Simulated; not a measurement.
# TlI: the cost of one run

Program: an electronic-structure code. Level of theory: DFT LDA+D3(BJ), scalar-relativistic, plane waves, PAW. These are calculated values, not measurements.

2 further runs of the same task are left out: 2 set aside as unsound or not needed.

## 1. The system as given

It takes space group Pm-3m (No. 221, cubic). Conventional cell: a = 3.990 Å, b = 3.990 Å, c = 3.990 Å, α = 90.00°, β = 90.00°, γ = 90.00°. Tl (site symmetry m-3m) is surrounded by 8 I at 3.46 Å. I (site symmetry m-3m) has 8 Tl at 3.46 Å as nearest neighbours.

As a file:

```cif
data_structure
_symmetry_space_group_name_H-M 'P 1'
_symmetry_Int_Tables_number 1
_cell_length_a 3.9899
_cell_length_b 3.9899
_cell_length_c 3.9899
_cell_angle_alpha 90.000
_cell_angle_beta 90.000
_cell_angle_gamma 90.000
_cell_volume 63.52
loop_
_atom_site_label
_atom_site_type_symbol
_atom_site_fract_x
_atom_site_fract_y
_atom_site_fract_z
_atom_site_occupancy
Tl1 Tl 0.00000 0.00000 0.00000 1
I1 I 0.50000 0.50000 0.50000 1
```

It is the result of an earlier relaxation at this level (volume 31.76 Å³/atom; gap on the mesh: 0.80 eV).

## 2. Plan of the line

The energy is mapped over a normal mode and a strain (zone-centre modes of the cell shown, which folds in the wave vector (0, 0, 1/2) of the primitive cell) (x along [1 0 0], y along [0 1 0], z along [0 0 1] of the conventional cell).

- amplitude of mode 4 (32 cm⁻¹), largest displacement in the unstrained cell: 7 values from −0.283 to 0.283 Å
- normal strain along x: 7 values from −7.00 to 7.00 %

Nothing else is relaxed (the pattern is fixed in fractional coordinates). Energies count from the relaxed high-symmetry cell. Points are written as (first, second).

The modes come from a phonon run on the reference cell, made beforehand.

The patterns, per unit of each coordinate (Å):

| atom | x1 | y1 | z1 |
| --- | --- | --- | --- |
| Tl1 | 1.000 | 0.000 | 0.000 |
| Tl2 | -1.000 | 0.000 | 0.000 |
| I3 | 0.000 | 0.000 | 0.000 |
| I4 | 0.000 | 0.000 | 0.000 |

## 3. Grid point (0.000 Å, −7.00 %)

input.yaml

```yaml
crystal:
  lattice:
    - [3.7106336376, 0.0, 0.0]
    - [0.0, 3.9899286426, 0.0]
    - [0.0, 0.0, 7.9798572852]
  atoms:
    - { symbol: Tl, position: [0.0, 0.0, 0.5] }
    - { symbol: Tl, position: [0.0, 0.0, 0.0] }
    - { symbol: I, position: [0.5, 0.5, 0.25] }
    - { symbol: I, position: [0.5, 0.5, 0.75] }
basis:
  ecutwfc: 420
kpoints:
  mp_grid: { grid: [8, 8, 4] }
hamiltonian:
  xc: lda
  pseudopotentials: { kind: paw }
  dispersion: d3bj
scf:
  occupations: { method: gaussian, width: 0.05 }
output:
  forces: true
  stress: true
  eigenvalues: true
```

The run is started by

```bash
> dft run input.yaml --threads 1 --pin off --max-ram 2048MiB --backend cpu --events-out ev --progress --plain --runs-dir out
```

**Question.** How long does this run take on 1 thread of Arm Neoverse N1, shared host, and how much memory does it need?

About 32 s, with a peak of 0.48 GiB.
